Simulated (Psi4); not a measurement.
**SnO (tin(ii) oxide): B3LYP/def2-SVPD (core potential, sweep point 2)**

What is the vertical ionisation energy of SnO (tin(ii) oxide) at B3LYP/def2-SVPD (core potential, sweep point 2)? 

The results are computed with Psi4 1.11.

**1. The system as given**

SnO has 2 atoms, charge 0, and is taken as a singlet. As SMILES, `[O]=[Sn]`. Geometry: a GFN2-xTB relaxation, a rough one for these elements and not checked as a minimum.

Bond lengths: O1–Sn2 1.804 Å.

**2. The energy at B3LYP/def2-SVPD (core potential, sweep point 2)**

File run.py:

```python
import psi4

psi4.set_memory('1600 MB')
psi4.set_num_threads(1)
psi4.core.set_output_file('run.log', False)

geom = psi4.geometry("""
0 1
O      0.000000     0.000000     0.000000
Sn     0.000000     0.000000     1.803580
symmetry c1
""")

psi4.set_options({
    'basis': 'def2-SVPD',
    'reference': 'rks',
    'puream': True,
    'scf_type': 'pk',
    'dft_radial_points': 99,
    'dft_spherical_points': 590,
})

e, wfn = psi4.energy('B3LYP', molecule=geom, return_wfn=True)
print(f'total energy {e:.8f} hartree = {e * 27.211386:.5f} eV')
```

Run with:

```bash
$ python run.py
```

run.log:

```text
[...]
    !!!  WARNING: ECP capability is in beta. Please check occupations closely.  !!!
[...]
  Running in c1 symmetry.
[...]
  Nuclear repulsion =   51.639067342685109
[...]
  Multiplicity = 1
[...]
  Nalpha       = 15
  Nbeta        = 15
[...]
    Number of basis functions: 55
[...]
   @RKS iter   1:  -289.03108303263997   -8.96073e-01   1.86983e-02 DIIS/ADIIS
[...]
   @RKS iter  10:  -289.52858408627219   -6.66267e-09   1.08768e-07 DIIS
[...]
    Orbital Energies [Eh]
    ---------------------
    Doubly Occupied:
       1A    -19.109601     2A     -5.118620     3A     -3.462491
       4A     -3.462491     5A     -3.452352     6A     -1.062163
       7A     -1.045631     8A     -1.045631     9A     -1.037511
      10A     -1.037511    11A     -0.847392    12A     -0.434342
      13A     -0.288567    14A     -0.288567    15A     -0.279956
[...]
  @RKS Final Energy:  -289.52858408627219
   => Energetics <=
    Nuclear Repulsion Energy =             51.6390673426851095
    One-Electron Energy =                -583.0647859342591346
    Two-Electron Energy =                 263.5217578372348157
    DFT Exchange-Correlation Energy =     -21.6246233319330265
    Empirical Dispersion Energy =           0.0000000000000000
    VV10 Nonlocal Energy =                  0.0000000000000000
    Total Energy =                       -289.5285840862721898
[...]
 Multipole Moments:
 ------------------------------------------------------------------------------------
     Multipole            Electronic (a.u.)      Nuclear  (a.u.)        Total (a.u.)
 ------------------------------------------------------------------------------------
 L = 1.  Multiply by 2.5417464519 to convert [e a0] to [Debye]
 Dipole X            :         -0.0000004            0.0000000           -0.0000004
 Dipole Y            :         -0.0000003            0.0000000           -0.0000003
 Dipole Z            :         16.9559545          -15.2317011            1.7242534
 Magnitude           :                                                    1.7242534
[...]
```

Standard output:

```text
total energy -289.52858409 hartree = -7878.47406 eV
```

Wall time 5.1 s (1 thread of Intel Xeon Platinum 8259CL at 2.50GHz (Skylake/Cascade Lake), shared host); peak memory 0.38 GiB.

**3. The doublet cation at the same level**

File calc.py:

```python
import psi4

psi4.set_memory(1600000000)
psi4.set_num_threads(1)
psi4.core.set_output_file('run.log', False)

molecule = psi4.geometry("""
1 2
O      0.000000     0.000000     0.000000
Sn     0.000000     0.000000     1.803580
symmetry c1
""")

options = {'basis': 'def2-SVPD', 'reference': 'uks', 'puream': True, 'scf_type': 'pk', 'dft_radial_points': 99, 'dft_spherical_points': 590, 'maxiter': 150}
psi4.set_options(options)

energy_value, wavefunction = psi4.energy("b3lyp", return_wfn=True)
print('E =', round(energy_value, 9))
```

Run with:

```bash
$ python calc.py
```

run.log:

```text
[...]
    !!!  WARNING: ECP capability is in beta. Please check occupations closely.  !!!
[...]
  Running in c1 symmetry.
[...]
  Nuclear repulsion =   51.639067342685109
[...]
  Multiplicity = 2
[...]
  Nalpha       = 15
  Nbeta        = 14
[...]
    Number of basis functions: 55
[...]
   @UKS iter   1:  -288.79965676186146   -6.64647e-01   1.54745e-02 DIIS/ADIIS
[...]
   @UKS iter  11:  -289.15938812838175   -2.00847e-08   3.38415e-07 DIIS
[...]
   @S^2 Observed:                7.616575587E-01
[...]
    Orbital Energies [Eh]
    ---------------------
    Alpha Occupied:
       1A    -19.435751     2A     -5.426530     3A     -3.767116
       4A     -3.767116     5A     -3.766357     6A     -1.379113
       7A     -1.346789     8A     -1.346789     9A     -1.346454
      10A     -1.346454    11A     -1.172760    12A     -0.745908
      13A     -0.604606    14A     -0.590386    15A     -0.590386
    Alpha Virtual:
      16A     -0.345350    17A     -0.345350    18A     -0.228732
      19A     -0.144184    20A     -0.102419    21A     -0.102419
      22A     -0.077237    23A     -0.077237    24A     -0.058273
      25A     -0.014024    26A     -0.014024    27A     -0.007135
[...]
  @UKS Final Energy:  -289.15938812838175
   => Energetics <=
    Nuclear Repulsion Energy =             51.6390673426851095
    One-Electron Energy =                -573.9618191497293083
    Two-Electron Energy =                 254.5706134482987011
    DFT Exchange-Correlation Energy =     -21.4072497696362909
    Empirical Dispersion Energy =           0.0000000000000000
    VV10 Nonlocal Energy =                  0.0000000000000000
    Total Energy =                       -289.1593881283817495
[...]
 Multipole Moments:
 ------------------------------------------------------------------------------------
     Multipole            Electronic (a.u.)      Nuclear  (a.u.)        Total (a.u.)
 ------------------------------------------------------------------------------------
 L = 1.  Multiply by 2.5417464519 to convert [e a0] to [Debye]
 Dipole X            :          0.0000424            0.0000000            0.0000424
 Dipole Y            :          0.0000314            0.0000000            0.0000314
 Dipole Z            :         16.5397304          -15.2317011            1.3080293
 Magnitude           :                                                    1.3080293
[...]
```

On the terminal:

```text
E = -289.159388128
```

It took 7.2 s on 1 thread of Intel Xeon Platinum 8259CL at 2.50GHz (Skylake/Cascade Lake), shared host; peak memory 0.38 GiB.

**4. What came out**

Level: B3LYP/def2-SVPD (core potential, sweep point 2).

| quantity | value |
| --- | --- |
| singlet SnO: total energy | -289.52858 Eh |
| singlet SnO: dipole moment | 4.38 D |
| singlet SnO: HOMO energy | -7.62 eV |
| singlet SnO: LUMO energy | -2.55 eV |
| singlet SnO: HOMO–LUMO gap | 5.07 eV |
| doublet cation: total energy | -289.15939 Eh |
| doublet cation: HOMO energy (highest over α and β) | -15.44 eV |
| doublet cation: LUMO energy (lowest over α and β) | -12.55 eV |
| doublet cation: ⟨S²⟩ | 0.762 |
| vertical ionisation energy (to the doublet cation) | 10.046 eV |

**Reading.** The vertical ionisation energy comes to 10.05 eV (232 kcal/mol). The negative HOMO energy of the first species, 7.62 eV, lies 2.43 eV below that difference.
